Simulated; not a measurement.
**Hg3SO4F: from the start to rest**

Aim: in Hg3SO4F, a borrowed structure type, volume estimated, relax cell and atoms at 5 GPa, then read levels, charges and fields where it ends.

Method: DFT, r2SCAN, no spin polarisation, plane waves, PAW.

## Step 1: The system as given

Symmetry: R3m, No. 160, trigonal system. Conventional cell: a = 7.161 Å, b = 7.161 Å, c = 8.361 Å, α = 90.00°, β = 90.00°, γ = 120.00°. Hg (site symmetry m) has 4 O at 1.96 to 2.07 Å and 2 S at 2.47 to 2.51 Å as nearest neighbours. Around S (site symmetry 3m) lie 4 O at 1.51 to 1.52 Å. O (site symmetry 3m) is surrounded by 1 S at 1.51 Å and 3 Hg at 2.07 Å. O (site symmetry m) is surrounded by 1 S at 1.52 Å and 3 Hg at 1.96 to 2.06 Å. F (site symmetry 3m) is surrounded by 4 O at 2.63 to 2.86 Å.

As a file:

```xyz
9
Lattice="4.9861 0.0000 0.0000 -0.1566 4.9836 0.0000 -0.1566 -0.1616 4.9810" Properties=species:S:1:pos:R:3 pbc="T T T"
Hg    2.4147    2.4918    0.0000
Hg   -0.1566    2.4110    2.4905
Hg    2.4147   -0.0808    2.4905
S     2.3177    2.3917    2.4706
O     1.4720    1.5189    1.5690
O     3.1897    3.2915    1.6188
O     1.4103    3.2356    3.3423
O     3.1897    1.5112    3.3423
F     0.0000    0.0000    0.0000
```

It starts from an earlier solution of the starting cell (checkpoint.read).

## Step 2: The relaxation

input.yaml

```yaml
crystal:
  lattice:
    - [4.986101, 0.0, 0.0]
    - [-0.156621, 4.983642, 0.0]
    - [-0.156621, -0.161621, 4.981018]
  atoms:
    - { symbol: Hg, position: [0.5, 0.5, 0.0] }
    - { symbol: Hg, position: [0.0, 0.5, 0.5] }
    - { symbol: Hg, position: [0.5, 0.0, 0.5] }
    - { symbol: S, position: [0.496, 0.496, 0.496] }
    - { symbol: O, position: [0.315, 0.315, 0.315] }
    - { symbol: O, position: [0.671, 0.671, 0.325] }
    - { symbol: O, position: [0.325, 0.671, 0.671] }
    - { symbol: O, position: [0.671, 0.325, 0.671] }
    - { symbol: F, position: [0.0, 0.0, 0.0] }
  symmetry: { tolerance: 0.0003 }
kpoints:
  mp_grid: { grid: [5, 5, 5], shift: [0, 0, 0] }
magnetization:
  spin_polarized: false
scf:
  occupations: { method: fermi_dirac, width: 0.1064 }
  lower_state_search: "off"
hamiltonian:
  pseudopotentials: { kind: paw }
  xc: r2scan
basis:
  ecutwfc: 500
  fft_grid_basis: typed
relax:
  max_steps: 80
  cell: { p_target: 5.0 }
  f_tol: 0.03
output:
  forces: true
  stress: true
  eigenvalues: true
  bader: false
  populations: true
  elf: true
  write_potential: true
  volumetric_format: npy
  dos:
    e_range: [-12, 8]
    de: 0.05
    projected: { site_lists: { F: [F], Hg: [Hg], O: [O], S: [S] } }
  write_density: true
checkpoint:
  read: saved_state
```

Run with:

```bash
dft run input.yaml --threads 2 --pin off --max-ram 2560MiB --backend cpu --events-out ev --progress --plain --runs-dir out
```

What it wrote, cut to the lines that bear on the results:

```text
Warning: crystal.lattice misses the space group found at crystal.symmetry.tolerance 3.0e-4 in a digit that the deck types, which is why this is a warning: making the lattice exact moves one of its numbers by a whole unit of that number's last typed decimal, or more. The operation that it [...]
Warning: RAYON_NUM_THREADS=2 ignored (pool sized by the plan → 2); use --threads N
[...]
Pseudopotentials: kind: paw
Pseudopotential: Hg, paw, valence charge 20, recommended cutoff 500 eV (meta_gga), Hg.paw
Pseudopotential: S, paw, valence charge 6, recommended cutoff 500 eV (meta_gga), S.paw
Pseudopotential: O, paw, valence charge 6, recommended cutoff 500 eV (meta_gga), O.paw
Pseudopotential: F, paw, valence charge 7, recommended cutoff 500 eV (meta_gga), F.paw
Functional definition: r2SCAN
[...]
Crystal: 9 atoms, lattice volume = 123.773 Å³
Basis set: ecut = 500 eV, 3143 PW (Γ), exchange–correlation on 160×160×160 points (64 copies of the dense FFT grid, shifted against one another)
Bands: 59, of which v1, the nominal top of the filled ones, is band 49 counted from 1 (48 counted from 0)
Symmetry: 6 space group operations
Space group: R3m (ITA 160), of the structure as read, at distance tolerance 1.5e-3 Å
k-points: 19 of 125 (time reversal used)
[...]
SCF iter   1: F=-45447.698149 eV  HF=-45447.632699 eV  |F-HF|=6.55e-2  |Δ(HF+E_count)|=         —  Δρ=5.52e-3  dr2=4.76e-3  dr2_τ=2.22e-3  ethr=5.91e-6  ⟨swp⟩=2.4  Hψ=7383  notcnv=0
[...]
relax step   1: F+E_penalty+E_count = -45447.70155825 eV  Δ(F+E_penalty+E_count) = +0.000e0 eV  max|allowed force component| = 1.649e0 eV/Å  Δτ_max = 0.0000 Å  P = +72.410 GPa  Ω = 123.773 Å³  (6 SCF iters, dr2 threshold 1.00e-7 eV, accepted)
[...]
relax step   4: F+E_penalty+E_count = -45461.18312886 eV  Δ(F+E_penalty+E_count) = -2.397e0 eV  max|allowed force component| = 2.308e-1 eV/Å  Δτ_max = 0.0803 Å  P = +12.680 GPa  Ω = 182.204 Å³  energy of the carried Pulay correction = -3.478e-2 eV  (9 SCF iters, dr2 threshold 9.00e-7 eV, accepted)
[...]
relax step   7: F+E_penalty+E_count = -45463.08035425 eV  Δ(F+E_penalty+E_count) = -3.619e-1 eV  max|allowed force component| = 1.336e0 eV/Å  Δτ_max = 0.1164 Å  P = +1.659 GPa  Ω = 190.349 Å³  energy of the carried Pulay correction = -3.862e-2 eV  (8 SCF iters, dr2 threshold 9.00e-7 eV, accepted)
[...]
relax step  10: F+E_penalty+E_count = -45464.64668867 eV  Δ(F+E_penalty+E_count) = -6.174e-1 eV  max|allowed force component| = 1.146e0 eV/Å  Δτ_max = 0.1948 Å  P = +3.466 GPa  Ω = 159.611 Å³  energy of the carried Pulay correction = -2.301e-2 eV  (9 SCF iters, dr2 threshold 9.00e-7 eV, accepted)
[...]
relax step  13: F+E_penalty+E_count = -45465.84807867 eV  Δ(F+E_penalty+E_count) = -5.147e-2 eV  max|allowed force component| = 5.018e-1 eV/Å  Δτ_max = 0.0888 Å  P = +6.180 GPa  Ω = 139.856 Å³  energy of the carried Pulay correction = -1.109e-2 eV  (9 SCF iters, dr2 threshold 9.00e-7 eV, accepted)
relax step  14: F+E_penalty+E_count = -45466.02685544 eV  Δ(F+E_penalty+E_count) = -1.788e-1 eV  max|allowed force component| = 3.103e-1 eV/Å  Δτ_max = 0.2000 Å  P = +4.060 GPa  Ω = 138.298 Å³  energy of the carried Pulay correction = -1.008e-2 eV  (9 SCF iters, dr2 threshold 9.00e-7 eV, accepted)
relax step  15: F+E_penalty+E_count = -45465.96152827 eV  Δ(F+E_penalty+E_count) = +6.533e-2 eV  max|allowed force component| = 2.366e-1 eV/Å  Δτ_max = 0.1233 Å  P = +6.465 GPa  Ω = 133.305 Å³  energy of the carried Pulay correction = -6.740e-3 eV  (8 SCF iters, dr2 threshold 9.00e-7 eV, accepted)
```

(Part 1 of 2 ends here.)

The run behind this (9 atoms in its input) took 20 min of wall time on 2 threads (processor not recorded). The program was a development build.
